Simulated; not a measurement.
# CrSiB3: one candidate of a structure search, part 2 of 2

The task: take a trial cell of CrSiB3 to zero force and stress.

DFT PBE, scalar-relativistic, plane waves, PAW.

## (4) Full relaxation

The end of the coarse run is made exact in the group found at a tolerance of 0.06 Å and reduced to its primitive cell. The moments had died out, so spin is switched off.

Input file input.yaml:

```yaml
crystal:
  lattice:
    - [3.9063955186, 0.0, 0.0]
    - [0.0, 3.9063955186, 0.0]
    - [0.0, 0.0, 3.9063955186]
  atoms:
    - { symbol: Cr, position: [0.0, 0.0, 0.0] }
    - { symbol: Si, position: [0.5, 0.5, 0.5] }
    - { symbol: B, position: [0.5, 0.0, 0.0] }
    - { symbol: B, position: [0.0, 0.5, 0.0] }
    - { symbol: B, position: [0.0, 0.0, 0.5] }
basis:
  ecutwfc: 420
kpoints:
  mp_grid: { grid: [10, 10, 10] }
hamiltonian:
  xc: pbe
scf:
  occupations: { method: gaussian, width: 0.1 }
output:
  forces: true
  stress: true
  eigenvalues: true
  write_density: true
  write_potential: true
  elf: true
  volumetric_format: npy
relax:
  adjacent_minimum: "off"
  f_tol: 0.01
  max_steps: 80
  cell: { stress_tol: 0.05 }
```

Started as:

```bash
$ dft run input.yaml --threads 1 --pin off --max-ram 2560MiB --backend cpu --events-out ev --progress --plain --runs-dir out
```

Standard output:

```text
Warning: RAYON_NUM_THREADS=1 ignored (pool sized by the plan → 1); use --threads N
Engine: dft, aarch64-unknown-linux-gnu
Pseudopotentials: kind: paw
Pseudopotential: Cr, paw, valence charge 14, recommended cutoff 420 eV (normal), Cr.paw
Pseudopotential: Si, paw, valence charge 4, recommended cutoff 420 eV (normal), Si.paw
Pseudopotential: B, paw, valence charge 3, recommended cutoff 420 eV (normal), B.paw
Functional definition: PBE
  parameter kappa = 0.804
  parameter beta = 0.06672455060314922
  exchange = pbe_x(kappa = kappa, mu = beta*pi^2/3)
  correlation = pbe_c(beta = beta)
Crystal: 5 atoms, lattice volume = 59.611 Å³
Basis set: ecut = 420 eV, 1189 PW (Γ), exchange–correlation on 54×54×54 points (8 copies of the dense FFT grid, shifted against one another)
Bands: 19, of which v1, the nominal top of the filled ones, is band 14 counted from 1 (13 counted from 0)
Symmetry: 48 space group operations
Space group: Pm-3m (ITA 221), of the structure as read, at distance tolerance 3.9e-5 Å
k-points: 56 of 1000
Non-local potential: Cr, projectors of the file, l = 0: 3, l = 1: 2, l = 2: 3, l = 3: 1
Non-local potential: Si, projectors of the file, l = 0: 2, l = 1: 2, l = 2: 2
Non-local potential: B, projectors of the file, l = 0: 2, l = 1: 2, l = 2: 1
PAW form: soft (Blöchl's): semilocal exchange-correlation on the pseudo side does not see the compensation charge
PAW one-centre angular grid: Cr, 590 points (default); XC on 64 Gauss nodes
PAW one-centre angular grid: Si, 110 points (default); XC on 64 Gauss nodes
PAW one-centre angular grid: B, 110 points (default); XC on 64 Gauss nodes
Initial density: superposition of atomic densities (neutral atoms: chi_scale 0, normalization atom), corrected by the library's trained network
Initial wavefunctions: pseudopotential atomic-orbital guess
Functional: x = pbe(κ = 0.804, μ = 0.2195149727645171), c = pbe(β = 0.06672455060314922)
SCF iter   1: F=—  HF=-4474.986417 eV  |F-HF|=—  |Δ(HF+E_count)|=         —  Δρ=8.39e-3  dr2=2.79e-2  ethr=1.77e-3  ⟨swp⟩=5.2  Hψ=4864  notcnv=0
preconditioner: auto → Kerker (q_TF=auto, 2.391 Å⁻¹)  [metal: Δε(μ)=0.006 eV  Ē_g=6.492 eV  σ=0.100 eV  W_gap=0.03  n_scr=18 (ndim 8)  ℏωp=21.0 eV  f_vac=0.000  D(μ)=3.76/eV (n_scr^D=32)]
SCF iter   2: F=—  HF=-4474.985510 eV  |F-HF|=—  |Δ(HF+E_count)|=   9.07e-4  Δρ=4.15e-3  dr2=5.48e-3  ethr=1.03e-4  ⟨swp⟩=1.0  Hψ=1512  notcnv=0
SCF iter   3: F=—  HF=-4474.985567 eV  |F-HF|=—  |Δ(HF+E_count)|=   5.69e-5  Δρ=7.35e-4  dr2=2.99e-4  ethr=2.03e-5  ⟨swp⟩=1.2  Hψ=1043  notcnv=0
SCF iter   4: F=—  HF=-4474.985550 eV  |F-HF|=—  |Δ(HF+E_count)|=   1.74e-5  Δρ=2.34e-4  dr2=4.41e-5  ethr=1.11e-6  ⟨swp⟩=2.6  Hψ=1550  notcnv=0
SCF iter   5: F=—  HF=-4474.985549 eV  |F-HF|=—  |Δ(HF+E_count)|=   7.16e-7  Δρ=7.52e-5  dr2=3.07e-6  ethr=1.63e-7  ⟨swp⟩=2.0  Hψ=1452  notcnv=0
SCF iter   6: F=-4474.985549 eV  HF=-4474.985549 eV  |F-HF|=1.13e-8  |Δ(HF+E_count)|=   9.90e-8  Δρ=8.82e-6  dr2=5.76e-8  ethr=3.70e-10  ⟨swp⟩=9.1  Hψ=7184  notcnv=0
SCF 1 converged in 6 iterations: F = -4474.985549 eV  dr2 = 5.76e-8
relax step   1: F+E_penalty+E_count = -4474.98554902 eV  Δ(F+E_penalty+E_count) = +0.000e0 eV  max|allowed force component| = 6.985e-31 eV/Å  Δτ_max = 0.0000 Å  P = -0.244 GPa  Ω = 59.611 Å³  (6 SCF iters, dr2 threshold 1.00e-7 eV, accepted)
Crystal: 5 atoms, lattice volume = 59.539 Å³
Initial density: handed on by an earlier stage of this run
Initial wavefunctions: those handed on with the density
iter 1 solved again at ethr=3.41e-8 eV; its pass at ethr=3.10e-3 eV (dr2=9.21e-6 eV) is discarded
SCF iter   1: F=—  HF=-4474.985680 eV  |F-HF|=—  |Δ(HF+E_count)|=         —  Δρ=9.68e-5  dr2=9.17e-6  ethr=3.41e-8  ⟨swp⟩=2.3  Hψ=5664  notcnv=0
preconditioner: auto → Kerker (q_TF=auto, 2.391 Å⁻¹)  [metal: Δε(μ)=0.007 eV  Ē_g=6.497 eV  σ=0.100 eV  W_gap=0.04  n_scr=18 (ndim 8)  ℏωp=21.0 eV  f_vac=0.000  D(μ)=3.66/eV (n_scr^D=32)]
SCF iter   2: F=—  HF=-4474.985680 eV  |F-HF|=—  |Δ(HF+E_count)|=   5.82e-7  Δρ=5.81e-5  dr2=3.81e-6  ethr=3.40e-8  ⟨swp⟩=1.0  Hψ=1066  notcnv=0
iter 3 did not close the SCF: its close was put off for the readings that it lacked (scf_convergence_deferred on its scf_iter line)
SCF iter   3: F=-4474.985680 eV  HF=-4474.985680 eV  |F-HF|=2.79e-8  |Δ(HF+E_count)|=   6.57e-7  Δρ=1.09e-5  dr2=1.01e-7  ethr=1.41e-8  ⟨swp⟩=2.6  Hψ=1564  notcnv=0
iter 4 did not close the SCF: its close was put off for the readings that it lacked (scf_convergence_deferred on its scf_iter line)
SCF iter   4: F=-4474.985680 eV  HF=-4474.985680 eV  |F-HF|=1.70e-9  |Δ(HF+E_count)|=  5.21e-10  Δρ=3.74e-6  dr2=8.99e-9  ethr=3.75e-10  ⟨swp⟩=2.6  Hψ=1684  notcnv=0
iter 5 did not close the SCF: its close was put off for the readings that it lacked (scf_convergence_deferred on its scf_iter line)
SCF iter   5: F=-4474.985680 eV  HF=-4474.985680 eV  |F-HF|=1.54e-9  |Δ(HF+E_count)|=   4.96e-9  Δρ=1.94e-6  dr2=2.17e-9  ethr=3.33e-11  ⟨swp⟩=2.6  Hψ=1743  notcnv=0
SCF iter   6: F=-4474.985680 eV  HF=-4474.985680 eV  |F-HF|=1.09e-11  |Δ(HF+E_count)|=  1.24e-10  Δρ=3.02e-7  dr2=6.08e-11  ethr=8.03e-12  ⟨swp⟩=4.3  Hψ=4792  notcnv=0
SCF 2 converged in 6 iterations: F = -4474.985680 eV  dr2 = 6.08e-11
relax step   2: F+E_penalty+E_count = -4474.98567978 eV  Δ(F+E_penalty+E_count) = -1.308e-4 eV  max|allowed force component| = 2.810e-31 eV/Å  Δτ_max = 0.0000 Å  P = -0.085 GPa  Ω = 59.539 Å³  energy of the carried Pulay correction = +5.643e-5 eV  (6 SCF iters, dr2 threshold 1.49e-7 eV, accepted)
Crystal: 5 atoms, lattice volume = 59.501 Å³
iter 1 solved again at ethr=9.18e-9 eV; its pass at ethr=3.10e-3 eV (dr2=2.48e-6 eV) is discarded
SCF iter   1: F=—  HF=-4474.985719 eV  |F-HF|=—  |Δ(HF+E_count)|=         —  Δρ=5.10e-5  dr2=2.47e-6  ethr=9.18e-9  ⟨swp⟩=2.4  Hψ=5702  notcnv=0
preconditioner: auto → Kerker (q_TF=auto, 2.392 Å⁻¹)  [metal: Δε(μ)=0.007 eV  Ē_g=6.500 eV  σ=0.100 eV  W_gap=0.04  n_scr=18 (ndim 8)  ℏωp=21.0 eV  f_vac=0.000  D(μ)=3.65/eV (n_scr^D=32)]
SCF iter   2: F=—  HF=-4474.985720 eV  |F-HF|=—  |Δ(HF+E_count)|=   1.71e-6  Δρ=2.96e-5  dr2=9.68e-7  ethr=9.16e-9  ⟨swp⟩=1.0  Hψ=1067  notcnv=0
SCF iter   3: F=—  HF=-4474.985720 eV  |F-HF|=—  |Δ(HF+E_count)|=   1.95e-7  Δρ=5.20e-6  dr2=2.79e-8  ethr=3.58e-9  ⟨swp⟩=2.5  Hψ=1558  notcnv=0
iter 4 did not close the SCF: its close was put off for the readings that it lacked (scf_convergence_deferred on its scf_iter line)
SCF iter   4: F=-4474.985720 eV  HF=-4474.985720 eV  |F-HF|=2.85e-10  |Δ(HF+E_count)|=   2.57e-9  Δρ=1.82e-6  dr2=2.26e-9  ethr=1.03e-10  ⟨swp⟩=2.4  Hψ=1634  notcnv=0
iter 5 did not close the SCF: its close was put off for the readings that it lacked (scf_convergence_deferred on its scf_iter line)
SCF iter   5: F=-4474.985720 eV  HF=-4474.985720 eV  |F-HF|=3.47e-10  |Δ(HF+E_count)|=  9.05e-10  Δρ=9.55e-7  dr2=5.16e-10  ethr=8.35e-12  ⟨swp⟩=2.6  Hψ=1755  notcnv=0
SCF iter   6: F=-4474.985720 eV  HF=-4474.985720 eV  |F-HF|=3.64e-12  |Δ(HF+E_count)|=  2.82e-11  Δρ=1.46e-7  dr2=1.39e-11  ethr=1.91e-12  ⟨swp⟩=4.2  Hψ=4533  notcnv=0
SCF 3 converged in 6 iterations: F = -4474.985720 eV  dr2 = 1.39e-11
relax step   3: F+E_penalty+E_count = -4474.98572028 eV  Δ(F+E_penalty+E_count) = -4.049e-5 eV  max|allowed force component| = 2.219e-31 eV/Å  Δτ_max = 0.0000 Å  P = +0.000 GPa  Ω = 59.501 Å³  energy of the carried Pulay correction = +8.668e-5 eV  (6 SCF iters, accepted)
Initial wavefunctions: pseudopotential atomic-orbital guess (no wavefunctions were taken with the density)
iter 1 solved again at ethr=2.14e-7 eV; its pass at ethr=3.10e-3 eV (dr2=5.78e-5 eV) is discarded
SCF iter   1: F=—  HF=-4474.985614 eV  |F-HF|=—  |Δ(HF+E_count)|=         —  Δρ=4.56e-6  dr2=3.68e-9  ethr=2.14e-7  ⟨swp⟩=2.9  Hψ=7429  notcnv=0
eigensolver tolerance schedule: the retry pair's looser diagonalisation over-reported the residual by 15686.69 of it (diagonalisation noise at an unbounded share of the residual, at the tolerance the schedule requests for it); recorded, not acted on — ethr = c·dr2/N_el stays at c = 1.0e-1
SCF iter   2: F=—  HF=-4474.985620 eV  |F-HF|=—  |Δ(HF+E_count)|=   5.88e-6  Δρ=2.13e-6  dr2=7.01e-10  ethr=1.36e-11  ⟨swp⟩=2.9  Hψ=2052  notcnv=0
SCF iter   3: F=—  HF=-4474.985620 eV  |F-HF|=—  |Δ(HF+E_count)|=   1.90e-9  Δρ=8.46e-7  dr2=2.38e-10  ethr=2.59e-12  ⟨swp⟩=2.1  Hψ=1598  notcnv=0
iter 4 did not close the SCF: its close was put off for the readings that it lacked (scf_convergence_deferred on its scf_iter line)
SCF iter   4: F=-4474.985620 eV  HF=-4474.985620 eV  |F-HF|=9.09e-13  |Δ(HF+E_count)|=  1.94e-10  Δρ=1.09e-7  dr2=4.95e-12  ethr=1.00e-12  ⟨swp⟩=2.4  Hψ=1603  notcnv=0
iter 5 did not close the SCF: its close was put off for the readings that it lacked (scf_convergence_deferred on its scf_iter line)
SCF iter   5: F=-4474.985620 eV  HF=-4474.985620 eV  |F-HF|=2.73e-12  |Δ(HF+E_count)|=  1.82e-12  Δρ=5.33e-8  dr2=1.89e-12  ethr=1.00e-12  ⟨swp⟩=1.0  Hψ=1064  notcnv=0
iter 6 did not close the SCF: its close was put off for the readings that it lacked (scf_convergence_deferred on its scf_iter line)
SCF iter   6: F=-4474.985620 eV  HF=-4474.985620 eV  |F-HF|=0.00e0  |Δ(HF+E_count)|=    0.00e0  Δρ=1.17e-8  dr2=1.26e-13  ethr=1.00e-12  ⟨swp⟩=1.0  Hψ=1064  notcnv=0
iter 7 did not close the SCF: its close was put off for the readings that it lacked (scf_convergence_deferred on its scf_iter line)
SCF iter   7: F=-4474.985620 eV  HF=-4474.985620 eV  |F-HF|=9.09e-13  |Δ(HF+E_count)|=    0.00e0  Δρ=5.74e-9  dr2=2.61e-14  ethr=1.00e-12  ⟨swp⟩=1.0  Hψ=1064  notcnv=0
SCF iter   8: F=-4474.985620 eV  HF=-4474.985620 eV  |F-HF|=0.00e0  |Δ(HF+E_count)|=  9.09e-13  Δρ=1.50e-9  dr2=1.39e-15  ethr=1.00e-12  ⟨swp⟩=2.2  Hψ=2889  notcnv=0
SCF 4 converged in 8 iterations: F = -4474.985620 eV  dr2 = 1.39e-15
relax step   4: F+E_penalty+E_count = -4474.98562028 eV  Δ(F+E_penalty+E_count) = +9.999e-5 eV  max|allowed force component| = 4.815e-31 eV/Å  Δτ_max = 0.0000 Å  P = -0.001 GPa  Ω = 59.501 Å³  stress off target by 1.15e-3 GPa  SCF on the basis re-selected at this cell (its energy is not comparable with the rows above)  (8 SCF iters)
basis re-selected at this cell: Δ(F+E_penalty+E_count) = +9.999e-5 eV, ΔP = -0.001 GPa vs the last step (what re-selecting the basis moved, of the pressure what is left beyond the Pulay correction that the steps carried, after the strain that the cell walked since its last selection, with what the two solves' SCF thresholds leave and, on support functions, any second-order correction that the steps lacked; it is no measure of the basis error at this ecutwfc). This SCF's stress stands 1.15e-3 GPa from its target on what of the cell is left free (relax.cell.stress_tol is 5.00e-2 GPa) and its largest allowed force component is 4.82e-31 eV/Å (relax.f_tol is 1.00e-2 eV/Å): within both
SCF converged after 8 iterations
Free energy (F): -4474.985620 eV
Harris-Foulkes:  -4474.985620 eV  (|F-HF|=0.00e0)
Internal energy: -4474.967367 eV  (E = F + TS)
E sigma→0 (E₀):  -4474.976494 eV
Entropy (-TS):   -0.018253 eV (-3.651 meV/atom)
Fermi energy:    9.180103 eV
--- Per-component energies (eV) ---
  E_band       = -228.799440
  E_kinetic    = 508.323289
  E_local      = -2309.380145  (includes V_loc(G=0)·N_el)
  E_nonlocal   = 147.146152
  E_hartree    = 1004.300544
  E_xc         = -285.786078
  E_vxc        = -332.017622  (∫ρ·V_xc dr)
  E_paw        = -1943.384534  (= ΣΔE_a)
  E_vpaw       = -251.472630  (= ΣTr[D̂ρ^β])
  E_aug_tail   = 0.000426  (compensation charges beyond the density's cutoff)
  E_ewald      = -1596.187021
  E_smearing   = -0.018253  (= −TS)
  E_closure    = -0.000000  (closes the sum)
  Σ components = -4474.985620   (vs F -4474.985620, Δ=0.00e0)
--- Forces (eV/Å), atoms counted from 1 ---
  atom   1  Cr     0.00000000    -0.00000000     0.00000000
  atom   2  Si     0.00000000     0.00000000    -0.00000000
  atom   3  B     -0.00000000    -0.00000000     0.00000000
  atom   4  B      0.00000000     0.00000000     0.00000000
  atom   5  B     -0.00000000    -0.00000000     0.00000000
  max |Σ_I F_I| component: 5.51e-31 eV/Å
--- Stress (GPa, compression-positive) ---
       -0.001154       0.000000      -0.000000
        0.000000      -0.001154       0.000000
       -0.000000       0.000000      -0.001154
  P = ⅓ Tr σ = -0.0012 GPa (-0.012 kbar)
--- Band table (eV; the first three rows and the last of 56) ---
  k-point 0: bands = ["-61.7979", "-33.2478", "-33.2478", "-33.2478", "-2.5571", "3.8588", "3.8588", "5.7883", "5.7883", "5.7883", "6.3979", "9.0476", "9.0476", "9.0476", "11.9709", "11.9709", "11.9709", "12.4129", "12.4129"]
  k-point 1: bands = ["-61.7980", "-33.2478", "-33.2478", "-33.2476", "-2.4664", "3.5668", "3.8914", "5.3047", "5.8336", "5.8336", "7.1299", "8.9282", "8.9282", "9.0562", "11.4465", "11.8780", "12.0566", "12.0566", "12.3585"]
  k-point 2: bands = ["-61.7980", "-33.2476", "-33.2476", "-33.2471", "-2.1957", "2.7005", "3.9804", "5.2202", "5.9621", "5.9621", "7.8265", "8.6412", "8.6412", "9.0791", "10.7201", "11.3955", "11.9282", "11.9282", "12.5442"]
  k-point 55: bands = ["-61.7985", "-33.2440", "-33.2440", "-33.2440", "2.8882", "3.5558", "3.5558", "3.5558", "3.8847", "3.8847", "3.8847", "4.9970", "6.5330", "6.5330", "10.7787", "10.7787", "10.7787", "14.9985", "14.9985"]
--- Relaxed structure (3 steps of the walk, 3 accepted, 1 SCFs on fresh bases) ---
  F+E_penalty+E_count = -4474.98562028 eV   max|allowed force component| = 4.815e-31 eV/Å   (the final SCF, on the basis selected at the relaxed cell)
  cell:  # Å, volume = 59.5005 Å³
    - [3.903973830129258, 6.419766481290786e-35, -1.1234591342258874e-34]
    - [6.419766481290786e-35, 3.903973830129258, -6.018531076210112e-36]
    - [-1.2037062152420224e-34, -6.018531076210112e-36, 3.903973830129258]
  atoms:
    - { symbol: Cr, position: [8.987338270590378e-38, 2.2468345676797059e-38, -3.2097636680800033e-38] }
    - { symbol: Si, position: [0.5, 0.5, 0.5] }
    - { symbol: B, position: [0.5, 2.407322750975595e-39, 8.024409170258091e-39] }
    - { symbol: B, position: [3.466544761515897e-37, 0.5, 8.024409170375025e-39] }
    - { symbol: B, position: [4.108497495139257e-37, -1.2598322397232364e-37, 0.5] }
```

It took 19 s on 1 thread of Arm Neoverse V1, shared host; peak memory 0.37 GiB.

Relaxation path:

| step | E - E(step 1) (eV/cell) | largest force component (eV/Å) | pressure (GPa) | volume (Å³) |
| --- | --- | --- | --- | --- |
| 1 | 0.0000 | 0.0000 | -0.24 | 59.61 |
| 2 | -0.0001 | 0.0000 | -0.09 | 59.54 |
| 3 | -0.0002 | 0.0000 | 0.00 | 59.50 |
| 4 | -0.0001 | 0.0000 | 0.00 | 59.50 |

Step 1 is the start. Step 4 repeats the geometry before it on a plane-wave basis chosen anew for that cell, so its energy need not be comparable with the rows above.

|  | before | after | change |
| --- | --- | --- | --- |
| a (Å) | 3.906 | 3.904 | -0.1 % |
| b (Å) | 3.906 | 3.904 | -0.1 % |
| c (Å) | 3.906 | 3.904 | -0.1 % |
| volume (Å³/atom) | 11.92 | 11.90 | -0.2 % |
| shortest distance (Å) | 1.953 | 1.952 | -0.1 % |
| space group (0.01 Å) | Pm-3m | Pm-3m | same |

The run keeps the 48 symmetry operations of the start, so it could not have lowered the symmetry.

Density in a lattice plane of the grid's cell (edges 3.90 and 3.90 Å, at 0.000 of the third edge), which holds Cr and B.

Ten even steps from ' ' (0.06 e/Å³) to '@' (22.75 e/Å³):
```
%%**==::..                              ..::==**
==--::..                                  ..::--
......                                      ....
                                                
                                                
                                                
                                                
                                                
                                                
                                                
                                                
                                                
                                                
                                                
                                                
                                                
......                                      ....
==--::..                                  ..::--
%%**==::..                              ..::==**
@@%%++--..                              ..--++%%
```
Columns run along the first of these edges and rows up along the second, over one cell in 24 and 20 even steps from the bottom left corner. Atoms in the plane (fractional): Cr at (0.00, 1.00), B at (0.50, 0.00), B at (0.00, 0.50).

ELF in the same plane.

Ten even steps from '0' (0.00) to '9' (0.94):
```
998753468741014786435789
987532368752125786323578
664321367775457776312346
332112356776667765321123
443333445555555554433334
777765544433333444556777
888877543221112234577888
566777542110001124577766
012466532100000123566421
000255532100000123555200
012466532100000123566421
566777542110001124577766
888877543221112234577888
777765544433333444556777
443333445555555554433334
332112356776667765321123
664321367775457776312346
987532368752125786323578
998753468741014786435789
999753478740004787435799
```
Columns run along the first of these edges and rows up along the second, over one cell in 24 and 20 even steps from the bottom left corner. Atoms in the plane (fractional): Cr at (0.00, 1.00), B at (0.50, 0.00), B at (0.00, 0.50).

Both are smooth fields of the valence electrons: close to the nuclei they are not physical.

Outside the cores ELF peaks at 0.83 in the shell around B, 0.6 Å from B; 0.81 in the shell around Si, 0.8 Å from Si.

## (5) Changing settings: mixing.algorithm anderson, mixing.beta 0.1

Input file input.yaml:

```yaml
crystal:
  lattice:
    - [3.9039738301, 0.0, 0.0]
    - [0.0, 3.9039738301, 0.0]
    - [0.0, 0.0, 3.9039738301]
  atoms:
    - { symbol: Cr, position: [0.0, 0.0, 0.0] }
    - { symbol: Si, position: [0.5, 0.5, 0.5] }
    - { symbol: B, position: [0.5, 0.0, 0.0] }
    - { symbol: B, position: [0.0, 0.5, 0.0] }
    - { symbol: B, position: [0.0, 0.0, 0.5] }
basis:
  ecutwfc: 420
kpoints:
  mp_grid: { grid: [10, 10, 10] }
hamiltonian:
  xc: pbe
scf:
  occupations: { method: gaussian, width: 0.1 }
  mixing: { algorithm: anderson, beta: 0.1 }
output:
  forces: true
  eigenvalues: true
  stress: true
```

Started as:

```bash
$ dft run input.yaml --threads 1 --pin off --max-ram 2560MiB --backend cpu --events-out ev --progress --plain --runs-dir out
```

Standard output, shortened:

```text
Warning: RAYON_NUM_THREADS=1 ignored (pool sized by the plan → 1); use --threads N
[...]
Pseudopotentials: kind: paw
Pseudopotential: Cr, paw, valence charge 14, recommended cutoff 420 eV (normal), Cr.paw
Pseudopotential: Si, paw, valence charge 4, recommended cutoff 420 eV (normal), Si.paw
Pseudopotential: B, paw, valence charge 3, recommended cutoff 420 eV (normal), B.paw
Functional definition: PBE
[...]
Crystal: 5 atoms, lattice volume = 59.501 Å³
Basis set: ecut = 420 eV, 1189 PW (Γ), exchange–correlation on 54×54×54 points (8 copies of the dense FFT grid, shifted against one another)
Bands: 19, of which v1, the nominal top of the filled ones, is band 14 counted from 1 (13 counted from 0)
Symmetry: 48 space group operations
Space group: Pm-3m (ITA 221), of the structure as read, at distance tolerance 3.9e-5 Å
k-points: 56 of 1000
[...]
Free energy (F): -4474.985620 eV
[...]
E sigma→0 (E₀):  -4474.976494 eV
Entropy (-TS):   -0.018252 eV (-3.650 meV/atom)
Fermi energy:    9.180027 eV
[...]
--- Forces (eV/Å), atoms counted from 1 ---
  atom   1  Cr     0.00000000     0.00000000     0.00000000
  atom   2  Si    -0.00000000     0.00000000     0.00000000
  atom   3  B      0.00000000    -0.00000000    -0.00000000
  atom   4  B      0.00000000     0.00000000    -0.00000000
  atom   5  B      0.00000000    -0.00000000    -0.00000000
[...]
--- Stress (GPa, compression-positive) ---
       -0.001856      -0.000000       0.000000
       -0.000000      -0.001856       0.000000
       -0.000000       0.000000      -0.001856
  P = ⅓ Tr σ = -0.0019 GPa (-0.019 kbar)
--- Band table (eV; the first three rows and the last of 56) ---
  k-point 0: bands = ["-61.7976", "-33.2480", "-33.2480", "-33.2480", "-2.5571", "3.8587", "3.8587", "5.7883", "5.7883", "5.7883", "6.3979", "9.0475", "9.0475", "9.0475", "11.9708", "11.9708", "11.9708", "12.4129", "12.4129"]
[...]
```

Run time: 5 s. Hardware: 1 thread of Arm Neoverse V1, shared host; peak memory 0.34 GiB.

| run | ending | energy change | pressure (GPa) | gap (eV) | force (eV/Å) | cycles | time |
| --- | --- | --- | --- | --- | --- | --- | --- |
| step 4 | converged | 0 | 0.0 | 0.00 | 0.00 | - | 19 s |
| variant | converged | 0.0 meV/atom | 0.0 | 0.00 | 0.00 | 10 | 5 s |

The changed mixing doesn't alter the result here (within 0.5 meV/atom).

## (6) Results

The summary covers parts 1 to 2. Changes of volume or cell count from the first structure of part 1.

```
                              quantity                                                                      value
symmetry at the end (tolerance 0.05 Å)                                                space group Pm-3m (No. 221)
                     conventional cell  a = 3.904 Å, b = 3.904 Å, c = 3.904 Å, α = 90.00°, β = 90.00°, γ = 90.00°
                                volume                                                              11.90 Å³/atom
              energy over the elements                                                              +1.27 eV/atom
                       gap on the mesh                                                               none (metal)
```

In words: The space group Pm-3m (No. 221) is kept, and the volume per atom grows by 34.5 % from the first guess. With a positive formation energy it can't be a ground state. No finished test with a distortion of lower symmetry is shown, so the end may be a saddle point. A spin-polarised run here lost its starting moments, which speaks against magnetism, though one start doesn't rule it out. Other magnetic orders were not searched.
